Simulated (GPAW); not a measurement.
Runs of GPAW 26.7.0 on GaF. Symmetry: Pm-3m, No. 221, cubic system. Conventional cell: a = 3.166 Å, b = 3.166 Å, c = 3.166 Å, α = 90.00°, β = 90.00°, γ = 90.00°. Ga (site symmetry m-3m) is surrounded by 8 F at 2.74 Å. Around F (site symmetry m-3m) lie 8 Ga at 2.74 Å. The cell was built by a generator and needn't be a form met in nature.

```csv
level,gap on the mesh (eV),pressure (GPa),relaxed volume (Å³/atom)
RPBE,0.55,0.0,16.31
RPBE+D4,none,-0.1,14.96
RPBE+D3,(b),0.0,18.98
RPBE+D3(BJ),0.73,-0.1,16.69
RPBE+D3(BJ)+ATM,(a),-0.1,16.69
```

Alike in all rows: task relaxation of cell and atoms; potentials or basis the program's PAW data sets (release 1.2.1) made for this functional, pw; no spin polarisation; cell relaxed; k mesh 8 × 8 × 8; cutoff (eV) 800; smearing fermi-dirac 0.05 eV.

Fill in the values left out.

(a) 0.72; (b) 1.63.

Caveats: the data sets keep Ga 3d, Li 1s and Be 1s frozen, and some such compounds lay over 1.5 % in volume off other programs; the real-space grid changes only in steps as the cell moves; pairwise dispersion overbinds metals, which lowers pressure and volume (some runs); the volume moved by over 15 % at a fixed basis, so the end points are rough (some runs).

A k mesh can miss the band edges, and the runs leave out spin-orbit coupling on Ga.

A gap of «none» marks a metal or a gap under the smearing width.

Time and hardware: 5 timed runs behind this (inputs of 2 atoms) took 42 to 97 s of wall time each (median 74 s), on one thread of Arm Neoverse V1. Among them: RPBE cell relaxation, 42 s; RPBE+D3(BJ) cell relaxation, 74 s; RPBE+D4 cell relaxation, 84 s; RPBE+D3 cell relaxation, 97 s. Each time covers all that its run computed. The hosts were shared with other jobs.
